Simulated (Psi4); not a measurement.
# MoH2O4 (molybdic acid) at wB97X-V/def2-SVP (core potential)

Aim: the vertical ionisation energy of MoH2O4 (molybdic acid) at wB97X-V/def2-SVP (core potential), from 2 runs. 

The calculation is run with Psi4 1.11.

## Step 1: The system as given

MoH2O4: 7 atoms, total charge 0, spin state singlet. SMILES: `[O]=[Mo](=[O])([OH])[OH]`. The shape is that of a PBE0-D4/def2-TZVP optimisation. This is one conformer, not always the lowest.

Bond lengths: O1–Mo2 1.675 Å, Mo2–O3 1.675 Å, Mo2–O4 1.869 Å, Mo2–O5 1.869 Å, O4–H6 0.961 Å, O5–H7 0.961 Å. Angles: O1–Mo2–O3 109.2°, O1–Mo2–O4 108.8°, O1–Mo2–O5 110.0°, O3–Mo2–O4 110.0°, O3–Mo2–O5 108.8°, O4–Mo2–O5 110.1°, Mo2–O4–H6 123.2°, Mo2–O5–H7 123.3°.

## Step 2: The energy at wB97X-V/def2-SVP (core potential)

The input, job.in:

```
memory 2200 MB

molecule {
  0 1
  O
  Mo 1 1.675455
  O 2 1.675462 1 109.20653
  O 2 1.869465 1 108.76955 3 -120.06705
  O 2 1.869452 1 110.00701 3 119.30591
  H 4 0.960771 2 123.2499 1 134.28095
  H 5 0.960764 2 123.25297 1 14.71854
  symmetry c1
}

set {
  basis def2-SVP
  reference rks
  puream true
  e_convergence 1e-09
  d_convergence 1e-08
  scf_type pk
  dft_radial_points 99
  dft_spherical_points 590
}

E, wfn = energy('wb97x-v', return_wfn=True)
```

On the command line:

```bash
psi4 -i job.in -o job.out -n 1
```

job.out, shortened:

```text
[...]
    !!!  WARNING: ECP capability is in beta. Please check occupations closely.  !!!
[...]
  Running in c1 symmetry.
[...]
  Nuclear repulsion =  226.529775718875555
[...]
  Multiplicity = 1
[...]
  Nalpha       = 24
  Nbeta        = 24
[...]
    Number of basis functions: 97
[...]
   @RKS iter   1:  -369.06367881256756   -5.11705e-01   1.55672e-02 DIIS/ADIIS
[...]
   @RKS iter  16:  -370.06217237354747   -2.10321e-12   3.28728e-09 DIIS
[...]
    Orbital Energies [Eh]
    ---------------------
    Doubly Occupied:
       1A    -19.262716     2A    -19.262707     3A    -19.253837
       4A    -19.253834     5A     -2.838617     6A     -1.848831
       7A     -1.839922     8A     -1.829679     9A     -1.129235
      10A     -1.122436    11A     -1.046974    12A     -1.035520
      13A     -0.658163    14A     -0.654152    15A     -0.561068
      16A     -0.555793    17A     -0.548277    18A     -0.527237
      19A     -0.500963    20A     -0.464958    21A     -0.461541
      22A     -0.449540    23A     -0.442250    24A     -0.425142
[...]
  @RKS Final Energy:  -370.06217237354747
   => Energetics <=
    Nuclear Repulsion Energy =            226.5297757188755554
    One-Electron Energy =                -981.6088978904308533
    Two-Electron Energy =                 414.6214229539074836
    DFT Exchange-Correlation Energy =     -29.7917580633957968
    Empirical Dispersion Energy =           0.0000000000000000
    VV10 Nonlocal Energy =                  0.1872849074961536
    Total Energy =                       -370.0621723735474689
[...]
 Multipole Moments:
 ------------------------------------------------------------------------------------
     Multipole            Electronic (a.u.)      Nuclear  (a.u.)        Total (a.u.)
 ------------------------------------------------------------------------------------
 L = 1.  Multiply by 2.5417464519 to convert [e a0] to [Debye]
 Dipole X            :          0.0004767           -0.0004625            0.0000142
 Dipole Y            :         -2.8305487            3.6392727            0.8087240
 Dipole Z            :         -2.0114491            2.5860806            0.5746315
 Magnitude           :                                                    0.9920867
[...]
```

Wall time 3.6 min (1 thread of Intel Xeon Platinum 8259CL at 2.50GHz (Skylake/Cascade Lake), shared host); peak memory 1.3 GiB.

## Step 3: The doublet cation

The input, job.dat:

```
memory 2.2 GB

molecule system {
  1 2
  O
  Mo 1 1.675455
  O 2 1.675462 1 109.20653
  O 2 1.869465 1 108.76955 3 -120.06705
  O 2 1.869452 1 110.00701 3 119.30591
  H 4 0.960771 2 123.2499 1 134.28095
  H 5 0.960764 2 123.25297 1 14.71854
  units angstrom
  symmetry c1
}

set reference uks
set puream true
set e_convergence 1e-09
set d_convergence 1e-08
set scf_type pk
set dft_radial_points 99
set dft_spherical_points 590
set maxiter 100

energy_value, wavefunction = energy("wb97x-v/def2-SVP", return_wfn=True)
print_variables()
```

On the command line:

```bash
psi4 job.dat job.out -n 1
```

job.out, shortened:

```text
[...]
    !!!  WARNING: ECP capability is in beta. Please check occupations closely.  !!!
[...]
  Running in c1 symmetry.
[...]
  Nuclear repulsion =  226.529775718875555
[...]
  Multiplicity = 2
[...]
  Nalpha       = 24
  Nbeta        = 23
[...]
    Number of basis functions: 97
[...]
   @UKS iter   1:  -368.79561297587134   -2.43640e-01   1.36050e-02 DIIS/ADIIS
[...]
   @UKS iter  31:  -369.64089370477268   -1.30740e-11   9.93871e-09 DIIS
[...]
   @S^2 Observed:                8.226167150E-01
[...]
    Orbital Energies [Eh]
    ---------------------
    Alpha Occupied:
       1A    -19.580657     2A    -19.580653     3A    -19.492517
       4A    -19.492508     5A     -3.102701     6A     -2.119821
       7A     -2.100232     8A     -2.090253     9A     -1.373115
      10A     -1.356690    11A     -1.346689    12A     -1.343621
      13A     -0.893872    14A     -0.887479    15A     -0.861338
      16A     -0.836927    17A     -0.814385    18A     -0.797694
      19A     -0.780304    20A     -0.771532    21A     -0.721842
      22A     -0.704463    23A     -0.696034    24A     -0.672257
    Alpha Virtual:
      25A     -0.263649    26A     -0.254118    27A     -0.203786
[...]
  @UKS Final Energy:  -369.64089370477268
   => Energetics <=
    Nuclear Repulsion Energy =            226.5297757188755554
    One-Electron Energy =                -969.0283130246600649
    Two-Electron Energy =                 402.2545663044888329
    DFT Exchange-Correlation Energy =     -29.5816824548816228
    Empirical Dispersion Energy =           0.0000000000000000
    VV10 Nonlocal Energy =                  0.1847597514046888
    Total Energy =                       -369.6408937047726795
[...]
 Multipole Moments:
 ------------------------------------------------------------------------------------
     Multipole            Electronic (a.u.)      Nuclear  (a.u.)        Total (a.u.)
 ------------------------------------------------------------------------------------
 L = 1.  Multiply by 2.5417464519 to convert [e a0] to [Debye]
 Dipole X            :          0.0004728           -0.0004625            0.0000103
 Dipole Y            :         -3.3547504            3.6392727            0.2845224
 Dipole Z            :         -2.3838993            2.5860806            0.2021813
 Magnitude           :                                                    0.3490419
[...]
```

It took 7.3 min on 1 thread of Intel Xeon Platinum 8259CL at 2.50GHz (Skylake/Cascade Lake), shared host; peak memory 1.3 GiB.

## Step 4: What came out

Level: wB97X-V/def2-SVP (core potential).

| quantity | value |
| --- | --- |
| singlet MoH2O4: total energy | -370.06217 Eh |
| singlet MoH2O4: dipole moment | 2.52 D |
| singlet MoH2O4: HOMO energy | -11.57 eV |
| singlet MoH2O4: LUMO energy | 0.08 eV |
| singlet MoH2O4: HOMO–LUMO gap | 11.65 eV |
| doublet cation: total energy | -369.64089 Eh |
| doublet cation: HOMO energy (highest over α and β) | -18.29 eV |
| doublet cation: LUMO energy (lowest over α and β) | -11.32 eV |
| doublet cation: ⟨S²⟩ | 0.823 |
| vertical ionisation energy (to the doublet cation) | 11.464 eV |

In words: The vertical ionisation energy comes to 11.46 eV (264 kcal/mol). −ε(HOMO) before ionisation, 11.57 eV, is 0.11 eV above this ionisation energy.
